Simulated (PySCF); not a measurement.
# C₅H₅CoN₅ (+2): ligand-field states

What do calculations give for the ligand-field states of C₅H₅CoN₅ (+2)?

Computed with PySCF 2.14.0 and routines of our own; the level stands in each step. Atoms count from 0.

## (1) The system as given

16 atoms, charge 2, states of the metal's open shell are computed; geometry from: model geometry, bond lengths from ionic radii.

## (2) Ligand-field states: state-averaged CASSCF

Job settings and geometry (Å):

```
{"job": {"kind": "lf", "basis": {"metal": "x2c-TZVPall", "ligand": "x2c-SVPall"}, "nevpt": true}, "charge": 2, "metal": "Co", "open_shell": "d7"}
Co     0.000000     0.000000     0.000000
N      0.000000     0.000000     2.105000
C      0.000000     0.000000     3.255000
H      0.000000     0.000000     4.335000
N      2.073020     0.000000    -0.365529
C      3.205549     0.000000    -0.565225
H      4.269142     0.000000    -0.752765
N     -2.073020     0.000000    -0.365529
C     -3.205549     0.000000    -0.565225
H     -4.269142     0.000000    -0.752765
N      0.000000     2.073020    -0.365529
C      0.000000     3.205549    -0.565225
H      0.000000     4.269142    -0.752765
N     -0.000000    -2.073020    -0.365529
C     -0.000000    -3.205549    -0.565225
H     -0.000000    -4.269142    -0.752765
```

With the program's defaults for keys left out, this is: state-averaged CASSCF of the metal d shell, SC-NEVPT2 on the averaged canonical orbitals, state-interaction spin-orbit coupling.

The run is started by

```sh
OMP_NUM_THREADS=1 python lf_run.py task.json out
```

The driver reads the jobs from task.json and runs them one after another.

The log of the run:

```text
basis functions 213, electrons 95, active (7e, 5o)
stage 1: DIIS on the effective Fock matrix, level shift 0.30
cycle   1  E = -1854.5184081725  dE = -1.855e+03  max|g| = 7.559e-01
cycle   2  E = -1855.0614138874  dE = -5.430e-01  max|g| = 8.210e-01
cycle   3  E = -1855.4230565293  dE = -3.616e-01  max|g| = 6.509e-01
cycle   4  E = -1855.5866712090  dE = -1.636e-01  max|g| = 1.178e-01
cycle   5  E = -1855.6228581271  dE = -3.619e-02  max|g| = 4.711e-02
cycle   6  E = -1855.6251205628  dE = -2.262e-03  max|g| = 3.172e-02
cycle   7  E = -1855.6268791580  dE = -1.759e-03  max|g| = 2.253e-02
cycle   8  E = -1855.6279527189  dE = -1.074e-03  max|g| = 1.649e-02
cycle   9  E = -1855.6286169648  dE = -6.642e-04  max|g| = 6.184e-03
cycle  10  E = -1855.6286454005  dE = -2.844e-05  max|g| = 5.828e-03
cycle  11  E = -1855.6286688555  dE = -2.345e-05  max|g| = 5.702e-03
cycle  12  E = -1855.6286733315  dE = -4.476e-06  max|g| = 6.382e-03
cycle  13  E = -1855.6286827224  dE = -9.391e-06  max|g| = 6.224e-03
cycle  14  E = -1855.6286876519  dE = -4.929e-06  max|g| = 5.721e-03
cycle  15  E = -1855.6286911078  dE = -3.456e-06  max|g| = 5.345e-03
cycle  16  E = -1855.6287017898  dE = -1.068e-05  max|g| = 5.190e-03
cycle  17  E = -1855.6286999980  dE =  1.792e-06  max|g| = 4.042e-03
cycle  18  E = -1855.6286851386  dE =  1.486e-05  max|g| = 4.837e-03
cycle  19  E = -1855.6287265269  dE = -4.139e-05  max|g| = 3.189e-03
cycle  20  E = -1855.6287311329  dE = -4.606e-06  max|g| = 3.161e-03
cycle  21  E = -1855.6287209900  dE =  1.014e-05  max|g| = 5.154e-03
cycle  22  E = -1855.6287086605  dE =  1.233e-05  max|g| = 6.602e-03
cycle  23  E = -1855.6286871707  dE =  2.149e-05  max|g| = 8.043e-03
cycle  24  E = -1855.6286407382  dE =  4.643e-05  max|g| = 1.006e-02
cycle  25  E = -1855.6285506712  dE =  9.007e-05  max|g| = 1.176e-02
cycle  26  E = -1855.6283667065  dE =  1.840e-04  max|g| = 1.554e-02
stage 2: quasi-Newton rotations from the point of smallest gradient
cycle  28  E = -1855.6287630285  dE = -3.190e-05  max|g| = 1.308e-03
cycle  29  E = -1855.6287639678  dE = -9.394e-07  max|g| = 1.267e-03
cycle  30  E = -1855.6287645718  dE = -6.039e-07  max|g| = 7.653e-05
cycle  31  E = -1855.6287645861  dE = -1.432e-08  max|g| = 5.369e-05
cycle  32  E = -1855.6287645942  dE = -8.156e-09  max|g| = 3.397e-05
cycle  33  E = -1855.6287645953  dE = -1.037e-09  max|g| = 1.566e-05
cycle  34  E = -1855.6287645956  dE = -3.326e-10  max|g| = 2.362e-06
converged average energy = -1855.6287645956

 mult deg   label        CASSCF/cm-1   NEVPT2/cm-1
   4   2   4E                  0.0           0.0
   4   1   4A2               297.8         387.3
   4   1   4B2              2783.5        3477.9
   4   2   4E               6391.7        7932.1
   2   1   2A1             13639.6        9686.4
   4   1   4B1             11419.6       14356.6
   2   2   2E              17816.1       15222.9
   2   1   2B1             17997.0       15593.5
   2   1   2A2             19417.9       18104.1
   2   2   2E              20244.8       18884.2
   2   1   2B2             20531.2       19497.8
   4   2   4E              21367.8       19573.5
   2   2   2E              23893.2       21367.7
   2   1   2A2             25088.1       21901.0
   2   1   2A1             22703.1       22305.7
   4   1   4A2             25169.7       24033.9
   2   1   2A2             27085.0       25824.1
   2   2   2E              28090.8       26689.3
   2   1   2B2             29089.8       27783.2
   2   1   2B1             29600.1       28596.0
   2   2   2E              29929.5       29495.3
   2   1   2A1             30716.7       30893.2
   2   2   2E              32567.8       31509.8
   2   1   2B2             33031.9       31954.9
   2   1   2B1             32749.0       32476.2
   2   2   2E              32891.1       32921.3
   2   1   2A1             33130.8       32988.5
   2   1   2A2             33828.4       34162.6
   2   1   2B2             45262.1       40582.6
   2   2   2E              45780.5       41765.6
   2   2   2E              47435.6       43619.3
   2   1   2A2             47609.7       43966.1
   2   1   2B1             47726.6       43976.9
   2   1   2B1             69010.7       61300.9
   2   1   2B2             69900.8       62489.3
   2   2   2E              71948.6       64603.8
   2   1   2A1             73244.2       66139.7

spin-orbit levels / cm-1
      0.00  x2  4E 0.74 4A2 0.25
    299.62  x2  4E 0.72 4A2 0.26
    320.89  x2  4E 0.97
    679.88  x2  4E 0.96
   1132.80  x2  4A2 0.71 4E 0.28
   1156.65  x2  4A2 0.71 4E 0.27
   4012.99  x2  4B2 0.98
   4112.09  x2  4B2 0.97 4E 0.03
   8244.12  x2  4E 0.99
   8347.88  x2  4E 0.98
   8489.81  x2  4E 0.98
   8705.73  x2  4E 0.99
  10224.39  x2  2A1 0.98
  14889.46  x2  4B1 0.96
  14899.80  x2  4B1 0.96
  15576.77  x2  2E 0.83 2B1 0.13
  15959.66  x2  2E 0.95
  16196.68  x2  2B1 0.85 2E 0.13
  18493.57  x2  2A2 0.87 2E 0.11
  19375.50  x2  2E 0.85 2B2 0.10
  19475.11  x2  2E 0.88 2A2 0.11
  19867.89  x2  4E 0.99
  19922.83  x2  4E 0.89 2E 0.05 2E 0.05
  19958.53  x2  4E 0.90 2A2 0.06 2E 0.03
  20176.45  x2  2B2 0.86 2E 0.09
  20210.33  x2  4E 0.96
  21729.02  x2  2E 0.91 4E 0.05
  22119.85  x2  2E 0.74 2A1 0.20 4E 0.03
  22604.38  x2  2A2 0.79 4E 0.09 2A1 0.08
  23071.08  x2  2A1 0.71 2E 0.16 2A2 0.11
```

Wall time 31 s (1 thread of Arm Neoverse V2, shared host); peak memory 0.59 GiB.

In short:

```tsv
quantity	value
spin-orbit constant ζ	515 cm⁻¹
```

Powder susceptibility:

```tsv
T (K)	χT (cm³ K/mol)	μ(eff)
2	1.908	3.91
5	1.941	3.94
10	1.997	4.00
20	2.109	4.11
30	2.221	4.21
50	2.444	4.42
75	2.713	4.66
100	2.950	4.86
150	3.282	5.12
200	3.458	5.26
250	3.543	5.32
300	3.582	5.35
```

## (3) Ligand-field states: state-averaged CASSCF (apical angle at 90°)

Job settings and geometry (Å):

```
{"job": {"kind": "lf", "basis": {"metal": "x2c-TZVPall", "ligand": "x2c-SVPall"}, "nevpt": true, "reuse": true}, "charge": 2, "metal": "Co", "open_shell": "d7"}
Co     0.000000     0.000000     0.000000
N      0.000000     0.000000     2.105000
C      0.000000     0.000000     3.255000
H      0.000000     0.000000     4.335000
N      2.105000     0.000000     0.000000
C      3.255000     0.000000     0.000000
H      4.335000     0.000000     0.000000
N     -2.105000     0.000000     0.000000
C     -3.255000     0.000000     0.000000
H     -4.335000     0.000000     0.000000
N      0.000000     2.105000     0.000000
C      0.000000     3.255000     0.000000
H      0.000000     4.335000     0.000000
N     -0.000000    -2.105000     0.000000
C     -0.000000    -3.255000     0.000000
H     -0.000000    -4.335000     0.000000
```

Method: state-averaged CASSCF of the metal d shell, SC-NEVPT2 on the averaged canonical orbitals, state-interaction spin-orbit coupling.

The log of the run:

```text
basis functions 213, electrons 95, active (7e, 5o)
start from the orbitals of the previous structure
stage 1: DIIS on the effective Fock matrix, level shift 0.30
cycle   1  E = -1846.4356437770  dE = -1.846e+03  max|g| = 2.321e+00
cycle   2  E = -1854.6809666876  dE = -8.245e+00  max|g| = 8.065e-01
cycle   3  E = -1855.4481898343  dE = -7.672e-01  max|g| = 3.006e-01
cycle   4  E = -1855.5073527403  dE = -5.916e-02  max|g| = 2.171e-01
cycle   5  E = -1855.5991069568  dE = -9.175e-02  max|g| = 9.434e-02
cycle   6  E = -1855.5928966859  dE =  6.210e-03  max|g| = 8.492e-02
cycle   7  E = -1855.6130437447  dE = -2.015e-02  max|g| = 5.004e-02
cycle   8  E = -1855.6135318445  dE = -4.881e-04  max|g| = 3.709e-02
cycle   9  E = -1855.6112497312  dE =  2.282e-03  max|g| = 6.133e-02
cycle  10  E = -1855.6089236741  dE =  2.326e-03  max|g| = 6.520e-02
cycle  11  E = -1855.6049766937  dE =  3.947e-03  max|g| = 7.148e-02
cycle  12  E = -1855.5922752810  dE =  1.270e-02  max|g| = 1.120e-01
cycle  13  E = -1855.5538438705  dE =  3.843e-02  max|g| = 1.716e-01
cycle  14  E = -1855.4601858329  dE =  9.366e-02  max|g| = 2.241e-01
cycle  15  E = -1855.2655874688  dE =  1.946e-01  max|g| = 3.243e-01
stage 2: quasi-Newton rotations from the point of smallest gradient
cycle  17  E = -1855.6180653667  dE = -4.534e-03  max|g| = 1.022e-02
cycle  18  E = -1855.6182235875  dE = -1.582e-04  max|g| = 7.870e-03
cycle  19  E = -1855.6182867811  dE = -6.319e-05  max|g| = 1.505e-03
cycle  20  E = -1855.6182933469  dE = -6.566e-06  max|g| = 8.937e-04
cycle  21  E = -1855.6182949700  dE = -1.623e-06  max|g| = 4.491e-04
cycle  22  E = -1855.6182953958  dE = -4.258e-07  max|g| = 1.504e-04
cycle  23  E = -1855.6182954869  dE = -9.107e-08  max|g| = 9.447e-05
cycle  24  E = -1855.6182955123  dE = -2.547e-08  max|g| = 1.659e-05
cycle  25  E = -1855.6182955133  dE = -1.009e-09  max|g| = 6.016e-06
converged average energy = -1855.6182955133

 mult deg   label        CASSCF/cm-1   NEVPT2/cm-1
   4   1   4A2                 0.0           0.0
   4   2   4E                209.9         249.2
   4   1   4B2              3910.9        4903.5
   4   2   4E               6937.9        8605.5
   2   1   2A1             12953.2        8791.9
   2   1   2B1             17368.2       14648.1
   2   2   2E              18026.0       15484.5
   4   1   4B1             12960.7       16266.7
   2   1   2A2             19192.3       17797.7
   2   2   2E              20511.6       19159.1
   2   1   2B2             20908.6       19932.6
   4   2   4E              21883.4       20258.3
   2   2   2E              24239.9       21798.8
   2   1   2A2             25209.5       21800.2
   2   1   2A1             23675.7       23590.4
   4   1   4A2             26222.5       25320.3
   2   1   2A2             27791.3       26978.7
   2   2   2E              28581.4       27257.4
   2   1   2B2             29242.2       27951.4
   2   1   2B1             30528.3       29723.0
   2   2   2E              30487.3       30273.2
   2   1   2A1             31192.1       31139.9
   2   2   2E              33433.6       32717.0
   2   1   2B2             34055.4       33058.5
   2   2   2E              33949.2       33992.0
   2   1   2B1             34060.9       34181.0
   2   1   2A1             34344.4       34828.4
   2   1   2A2             35218.0       35892.2
   2   1   2B2             45832.5       41360.3
   2   2   2E              46384.8       42587.3
   2   2   2E              48214.9       44641.4
   2   1   2B1             48515.8       44973.2
   2   1   2A2             48640.8       45280.5
   2   1   2B1             69579.9       62142.3
   2   1   2B2             70785.8       63770.9
   2   2   2E              72786.0       65675.7
   2   1   2A1             74304.1       67438.1

spin-orbit levels / cm-1
      0.00  x2  4A2 0.54 4E 0.45
    259.78  x2  4A2 0.68 4E 0.32
    549.54  x2  4E 0.97
    919.77  x2  4E 0.93 4A2 0.05
   1025.81  x2  4E 0.56 4A2 0.42
   1061.36  x2  4E 0.73 4A2 0.27
   5417.61  x2  4B2 0.99
   5500.82  x2  4B2 0.98
   8884.33  x2  4E 0.89 2A1 0.10
   8988.19  x2  4E 0.93 2A1 0.06
   9154.87  x2  4E 0.99
   9363.83  x2  4E 0.99
   9394.58  x2  2A1 0.83 4E 0.16
  15107.93  x2  2B1 0.92 2E 0.07
  15948.18  x2  2E 0.90 2B1 0.07
  16151.39  x2  2E 0.92 4B1 0.06
  16808.94  x2  4B1 0.97
  16849.78  x2  4B1 0.93 2E 0.06
  18234.46  x2  2A2 0.94 2E 0.05
  19672.92  x2  2E 0.92 2B2 0.06
  19708.44  x2  2E 0.94 2A2 0.05
  20509.55  x2  4E 0.59 2B2 0.34 2E 0.04
  20546.29  x2  4E 0.83 2A2 0.13 2E 0.03
  20566.21  x2  4E 0.89 2B2 0.05 2E 0.05
  20640.63  x2  2B2 0.53 4E 0.44
  20855.97  x2  4E 0.94 2A2 0.03
  22183.17  x2  2E 0.90 4E 0.07
  22616.07  x2  2E 0.55 2A2 0.33 2A1 0.06
  22677.02  x2  2A2 0.49 2E 0.33 4E 0.16
  24218.10  x2  2A1 0.93 2E 0.05
```

Wall time 21 s (1 thread of Arm Neoverse V2, shared host); peak memory 0.59 GiB.

Warnings kept with the result: spin Hamiltonian not valid, low-lying orbital states.

From this job:

```tsv
quantity	value
spin-orbit constant ζ	516 cm⁻¹
```

Powder susceptibility:

```tsv
T (K)	χT (cm³ K/mol)	μ(eff)
2	2.081	4.08
20	2.276	4.27
100	3.070	4.96
300	3.669	5.42
```

## (4) Ligand-field states: state-averaged CASSCF (apical angle at 95°)

Job settings and geometry (Å):

```
{"job": {"kind": "lf", "basis": {"metal": "x2c-TZVPall", "ligand": "x2c-SVPall"}, "nevpt": true, "reuse": true}, "charge": 2, "metal": "Co", "open_shell": "d7"}
Co     0.000000     0.000000     0.000000
N      0.000000     0.000000     2.105000
C      0.000000     0.000000     3.255000
H      0.000000     0.000000     4.335000
N      2.096990     0.000000    -0.183463
C      3.242614     0.000000    -0.283692
H      4.318504     0.000000    -0.377820
N     -2.096990     0.000000    -0.183463
C     -3.242614     0.000000    -0.283692
H     -4.318504     0.000000    -0.377820
N      0.000000     2.096990    -0.183463
C      0.000000     3.242614    -0.283692
H      0.000000     4.318504    -0.377820
N     -0.000000    -2.096990    -0.183463
C     -0.000000    -3.242614    -0.283692
H     -0.000000    -4.318504    -0.377820
```

Method: state-averaged CASSCF of the metal d shell, SC-NEVPT2 on the averaged canonical orbitals, state-interaction spin-orbit coupling.

The log of the run:

```text
basis functions 213, electrons 95, active (7e, 5o)
start from the orbitals of the previous structure
stage 1: DIIS on the effective Fock matrix, level shift 0.30
cycle   1  E = -1851.6537342089  dE = -1.852e+03  max|g| = 2.021e+00
cycle   2  E = -1855.2459808832  dE = -3.592e+00  max|g| = 6.035e-01
cycle   3  E = -1855.5631113903  dE = -3.171e-01  max|g| = 1.881e-01
cycle   4  E = -1855.5596755256  dE =  3.436e-03  max|g| = 1.897e-01
cycle   5  E = -1855.6138929526  dE = -5.422e-02  max|g| = 8.859e-02
cycle   6  E = -1855.6232775610  dE = -9.385e-03  max|g| = 1.790e-02
cycle   7  E = -1855.6243487198  dE = -1.071e-03  max|g| = 3.167e-02
cycle   8  E = -1855.6249327670  dE = -5.840e-04  max|g| = 1.301e-02
cycle   9  E = -1855.6247800536  dE =  1.527e-04  max|g| = 1.870e-02
cycle  10  E = -1855.6245347008  dE =  2.454e-04  max|g| = 2.262e-02
cycle  11  E = -1855.6243172063  dE =  2.175e-04  max|g| = 2.731e-02
cycle  12  E = -1855.6241009037  dE =  2.163e-04  max|g| = 3.014e-02
cycle  13  E = -1855.6237695782  dE =  3.313e-04  max|g| = 3.340e-02
cycle  14  E = -1855.6230247215  dE =  7.449e-04  max|g| = 3.881e-02
cycle  15  E = -1855.6215311999  dE =  1.494e-03  max|g| = 4.602e-02
stage 2: quasi-Newton rotations from the point of smallest gradient
cycle  17  E = -1855.6254841293  dE = -5.514e-04  max|g| = 3.648e-03
cycle  18  E = -1855.6255074272  dE = -2.330e-05  max|g| = 1.990e-03
cycle  19  E = -1855.6255149867  dE = -7.559e-06  max|g| = 7.536e-04
cycle  20  E = -1855.6255159631  dE = -9.764e-07  max|g| = 1.654e-04
cycle  21  E = -1855.6255160567  dE = -9.362e-08  max|g| = 9.198e-05
cycle  22  E = -1855.6255160722  dE = -1.552e-08  max|g| = 3.416e-05
cycle  23  E = -1855.6255160758  dE = -3.545e-09  max|g| = 1.546e-05
cycle  24  E = -1855.6255160770  dE = -1.232e-09  max|g| = 7.413e-06
converged average energy = -1855.6255160770

 mult deg   label        CASSCF/cm-1   NEVPT2/cm-1
   4   1   4A2                 0.0           0.0
   4   2   4E                 32.5          28.1
   4   1   4B2              3389.2        4229.1
   4   2   4E               6654.6        8238.8
   2   1   2A1             13065.2        8937.6
   2   1   2B1             17522.8       14904.4
   2   2   2E              17818.5       15202.9
   4   1   4B1             12325.1       15459.2
   2   1   2A2             19170.6       17771.8
   2   2   2E              20319.6       18934.8
   2   1   2B2             20682.6       19652.2
   4   2   4E              21592.0       19869.4
   2   2   2E              23993.3       21494.3
   2   1   2A2             25077.8       21695.6
   2   1   2A1             23227.1       22988.2
   4   1   4A2             25791.9       24783.8
   2   1   2A2             27406.5       26404.5
   2   2   2E              28308.7       26912.8
   2   1   2B2             29111.3       27781.4
   2   1   2B1             30094.9       29170.9
   2   2   2E              30221.0       29901.7
   2   1   2A1             30947.5       30936.8
   2   2   2E              33059.3       32138.4
   2   1   2B2             33594.6       32529.3
   2   1   2B1             33498.3       33442.5
   2   2   2E              33450.2       33496.8
   2   1   2A1             33805.6       34039.8
   2   1   2A2             34647.5       35166.9
   2   1   2B2             45532.1       40952.3
   2   2   2E              46068.9       42162.4
   2   2   2E              47862.4       44174.7
   2   1   2B1             48147.9       44498.5
   2   1   2A2             48186.9       44695.9
   2   1   2B1             69248.2       61665.3
   2   1   2B2             70361.8       63166.7
   2   2   2E              72406.4       65177.6
   2   1   2A1             73860.6       66880.2

spin-orbit levels / cm-1
      0.00  x2  4E 0.56 4A2 0.43
    283.89  x2  4A2 0.53 4E 0.46
    450.28  x2  4E 0.97
    815.53  x2  4E 0.94 4A2 0.04
   1028.64  x2  4A2 0.53 4E 0.45
   1031.07  x2  4E 0.57 4A2 0.43
   4863.23  x2  4B2 0.99
   4951.37  x2  4B2 0.98
   8652.54  x2  4E 0.97
   8753.01  x2  4E 0.97
   8904.31  x2  4E 0.99
   9116.36  x2  4E 0.99
   9611.72  x2  2A1 0.95 4E 0.04
  15391.27  x2  2B1 0.68 2E 0.30
  15851.71  x2  2E 0.61 2B1 0.31 4B1 0.07
  15901.18  x2  2E 0.62 4B1 0.35
  16139.39  x2  4B1 0.91 2E 0.07
  16245.34  x2  4B1 0.64 2E 0.36
  18308.39  x2  2A2 0.92 2E 0.06
  19554.07  x2  2E 0.90 2B2 0.07
  19607.96  x2  2E 0.93 2A2 0.06
  20265.42  x2  4E 0.92 2B2 0.06
  20306.02  x2  4E 0.86 2E 0.06 2B2 0.04
  20311.80  x2  4E 0.86 2A2 0.10 2E 0.03
  20443.79  x2  2B2 0.80 4E 0.13 2E 0.05
  20594.31  x2  4E 0.95
  21986.37  x2  2E 0.91 4E 0.06
  22425.15  x2  2E 0.84 2A1 0.09 4E 0.03
  22614.03  x2  2A2 0.82 4E 0.14
  23757.67  x2  2A1 0.90 2E 0.08
```

It took 21 s on 1 thread of Arm Neoverse V2, shared host; peak memory 0.59 GiB.

Warnings kept with the result: spin Hamiltonian not valid, low-lying orbital states.

Key values:

```tsv
quantity	value
spin-orbit constant ζ	516 cm⁻¹
```

Powder susceptibility:

```tsv
T (K)	χT (cm³ K/mol)	μ(eff)
2	2.043	4.04
20	2.237	4.23
100	3.045	4.93
300	3.695	5.44
```

(Part 1 of 2 ends here.)
